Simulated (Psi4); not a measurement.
**SVWN5/def2-SVP (core potential) run of C2HClFIn (SMILES C#[C][In]([F])[Cl])**

Aim: the energy change on altering one bond length of C2HClFIn at SVWN5/def2-SVP (core potential), from 2 runs. 

Program for the calculation: Psi4 1.11.

10 further runs of the same task are left out: 8 that didn't finish, 2 set aside as unsound or not needed. Runs told in other sessions of the task aren't counted.

**1. Starting point**

C2HClFIn: 6 atoms, total charge 0, spin state singlet. As SMILES, `C#[C][In]([F])[Cl]`. The shape is that of a PBE0-D4/def2-TZVP optimisation.

Bond lengths: C1–C2 1.206 Å, C2–In3 2.048 Å, In3–F4 1.933 Å, In3–Cl5 2.293 Å, C1–H6 1.067 Å. Angles: C1–C2–In3 179.4°, C2–In3–F4 120.7°, C2–In3–Cl5 127.6°, F4–In3–Cl5 111.7°, C2–C1–H6 179.8°.

**2. The energy at SVWN5/def2-SVP (core potential)**

job.inp

```
memory 2.2 GB

molecule molecule1 {
  C      1.088300     0.340300     1.700800
  C      0.438900     0.120100     0.708700
  In    -0.655800    -0.235700    -0.984700
  F     -1.773600    -1.806600    -1.123700
  Cl    -0.759200     1.049500    -2.880900
  H      1.661500     0.532400     2.579900
  symmetry c1
  no_reorient
  no_com
}

set {
  basis def2-SVP
  reference rks
  puream true
  e_convergence 1e-09
  d_convergence 1e-08
  scf_type pk
  dft_radial_points 99
  dft_spherical_points 590
}

e, wfn = energy("scf", dft_functional={"name": "SVWN5", "x_functionals": {"LDA_X": {}}, "c_functionals": {"LDA_C_VWN": {}}}, return_wfn=True)
oeprop(wfn, "QUADRUPOLE", "MULLIKEN_CHARGES", "MAYER_INDICES")
print_variables()
```

The run is started by

```bash
$ psi4 -n 1 job.inp job.out
```

job.out, shortened:

```text
[...]
    !!!  WARNING: ECP capability is in beta. Please check occupations closely.  !!!
[...]
  Running in c1 symmetry.
[...]
  Nuclear repulsion =  274.588230394353843
[...]
  Multiplicity = 1
[...]
  Nalpha       = 30
  Nbeta        = 30
[...]
    Number of basis functions: 91
[...]
   @RKS iter   1:  -823.17268686691580   -9.08671e-01   9.15001e-03 ADIIS/DIIS
[...]
   @RKS iter  13:  -823.56235761586038   -7.50333e-12   5.45078e-09 DIIS
[...]
    Orbital Energies [Eh]
    ---------------------
    Doubly Occupied:
       1A   -100.275999     2A    -24.046082     3A     -9.823682
       4A     -9.818357     5A     -9.138219     6A     -7.002748
       7A     -6.995356     8A     -6.994306     9A     -4.515177
      10A     -2.965122    11A     -2.957356    12A     -2.955218
      13A     -0.986245    14A     -0.773133    15A     -0.747373
      16A     -0.737621    17A     -0.735654    18A     -0.728938
      19A     -0.701378    20A     -0.682121    21A     -0.507417
      22A     -0.441023    23A     -0.361830    24A     -0.343620
      25A     -0.320685    26A     -0.303983    27A     -0.294770
      28A     -0.287787    29A     -0.287453    30A     -0.284451
[...]
  @RKS Final Energy:  -823.56235761586038
   => Energetics <=
    Nuclear Repulsion Energy =            274.5882303943538432
    One-Electron Energy =               -1759.0708377489690974
    Two-Electron Energy =                 724.3287966750992837
    DFT Exchange-Correlation Energy =     -63.4085469363443437
    Empirical Dispersion Energy =           0.0000000000000000
    VV10 Nonlocal Energy =                  0.0000000000000000
    Total Energy =                       -823.5623576158603782
[...]
 Multipole Moments:
 ------------------------------------------------------------------------------------
     Multipole            Electronic (a.u.)      Nuclear  (a.u.)        Total (a.u.)
 ------------------------------------------------------------------------------------
 L = 1.  Multiply by 2.5417464519 to convert [e a0] to [Debye]
 Dipole X            :         60.8350074          -60.1233374            0.7116699
 Dipole Y            :          0.5845677           -0.1375721            0.4469957
 Dipole Z            :        119.3599236         -118.5432757            0.8166479
 Magnitude           :                                                    1.1718332
 L = 2.  Multiply by 1.3450342976 to convert [e a0^2] to [Debye ang]
 Quadrupole XX       :       -246.0361481          207.7065606          -38.3295875
 Quadrupole XY       :        -81.3896979           78.4254517           -2.9642462
[...]
  Mulliken Charges: (a.u.)
   Center  Symbol    Alpha    Beta     Spin     Total
       1     C     3.13654  3.13654  0.00000 -0.27308
       2     C     2.86798  2.86798  0.00000  0.26404
       3    IN    10.26976 10.26976  0.00000  0.46048
       4     F     4.67352  4.67352  0.00000 -0.34704
       5    CL     8.58121  8.58121  0.00000 -0.16242
       6     H     0.47099  0.47099  0.00000  0.05801
   Total alpha = 30.00000, Total beta = 30.00000, Total charge =  0.00000
  Mayer Bond Indices:
[...]
```

It took 7.8 s on 1 thread of Intel Xeon Platinum 8488C (Sapphire Rapids), shared host; peak memory 0.5 GiB.

**3. The distorted shape: energy and forces at SVWN5/def2-SVP (core potential)**

input.inp

```
memory 2200 MB

molecule {
  C      1.119318    -0.045235     2.269623
  C      0.469918    -0.265435     1.277523
  In    -0.624782    -0.621235    -0.415877
  F     -1.742582    -2.192135    -0.554877
  Cl    -0.759200     1.049500    -2.880900
  H      1.692518     0.146865     3.148723
  units angstrom
  symmetry c1
  no_reorient
  no_com
}

set globals {
  basis def2-SVP
  puream true
  e_convergence 1e-09
  d_convergence 1e-08
  scf_type pk
  dft_radial_points 99
  dft_spherical_points 590
}

E, wfn = gradient("scf", dft_functional={"name": "SVWN5", "x_functionals": {"LDA_X": {}}, "c_functionals": {"LDA_C_VWN": {}}}, return_wfn=True)
oeprop(wfn, "LOWDIN_CHARGES", "WIBERG_LOWDIN_INDICES", "MULLIKEN_CHARGES")
print_variables()
```

The run is started by

```bash
$ psi4 -i input.inp -o input.out -n 1
```

input.out, shortened:

```text
[...]
    !!!  WARNING: ECP capability is in beta. Please check occupations closely.  !!!
[...]
  Running in c1 symmetry.
[...]
  Nuclear repulsion =  248.938446878480789
[...]
  Multiplicity = 1
[...]
  Nalpha       = 30
  Nbeta        = 30
[...]
    Number of basis functions: 91
[...]
   @RKS iter   1:  -823.13460401166822   -1.02579e+00   8.97742e-03 DIIS/ADIIS
[...]
   @RKS iter  14:  -823.50693795844325   -2.61480e-12   1.43131e-09 DIIS
[...]
  @RKS Final Energy:  -823.50693795844325
   => Energetics <=
    Nuclear Repulsion Energy =            248.9384468784807893
    One-Electron Energy =               -1707.7919222658215403
    Two-Electron Energy =                 698.6605671865045224
    DFT Exchange-Correlation Energy =     -63.3140297576070594
    Empirical Dispersion Energy =           0.0000000000000000
    VV10 Nonlocal Energy =                  0.0000000000000000
    Total Energy =                       -823.5069379584432454
[...]
 Multipole Moments:
 ------------------------------------------------------------------------------------
     Multipole            Electronic (a.u.)      Nuclear  (a.u.)        Total (a.u.)
 ------------------------------------------------------------------------------------
 L = 1.  Multiply by 2.5417464519 to convert [e a0] to [Debye]
 Dipole X            :         58.4039589          -57.6028699            0.8010890
 Dipole Y            :         31.4258154          -31.4654612           -0.0396459
 Dipole Z            :         73.9556426          -72.3217293            1.6339132
 Magnitude           :                                                    1.8201615
[...]
  -Total Gradient:
     Atom            X                  Y                   Z
    ------   -----------------  -----------------  -----------------
       1       -0.010869898061    -0.003996900121    -0.016215084803
       2        0.019540638484     0.004282316746     0.032955218388
       3        0.001561047447    -0.026737882821     0.038278171932
       4        0.000717656158    -0.000993365983     0.002726396200
       5       -0.002639761663     0.030025797285    -0.044742084630
       6       -0.008340677941    -0.002589686445    -0.013051081619
[...]
```

Wall time 14 s (1 thread of Intel Xeon Platinum 8488C (Sapphire Rapids), shared host); peak memory 0.5 GiB.

**4. What came out**

At SVWN5/def2-SVP (core potential):

| quantity | value |
| --- | --- |
| first shape: total energy | -823.56236 Eh |
| first shape: dipole moment | 2.98 D |
| first shape: HOMO energy | -7.74 eV |
| first shape: LUMO energy | -2.93 eV |
| first shape: HOMO–LUMO gap | 4.81 eV |
| distorted shape: total energy | -823.50694 Eh |
| distorted shape: dipole moment | 4.63 D |
| distorted shape: HOMO energy | -6.50 eV |
| distorted shape: LUMO energy | -4.71 eV |
| distorted shape: HOMO–LUMO gap | 1.79 eV |
| distorted shape: largest force on an atom | 2.774 eV/Å |
| energy change with the In3–Cl5 bond stretched from 2.293 to 2.981 Å | 1.508 eV |

What this shows: With the In3–Cl5 bond stretched from 2.293 to 2.981 Å the energy rises by 1.51 eV (146 kJ/mol). The first shape isn't relaxed at this level, so the change isn't measured from a minimum. Mulliken charges (first shape) run from -0.35 on F4 to +0.46 on In3; they depend strongly on the basis.
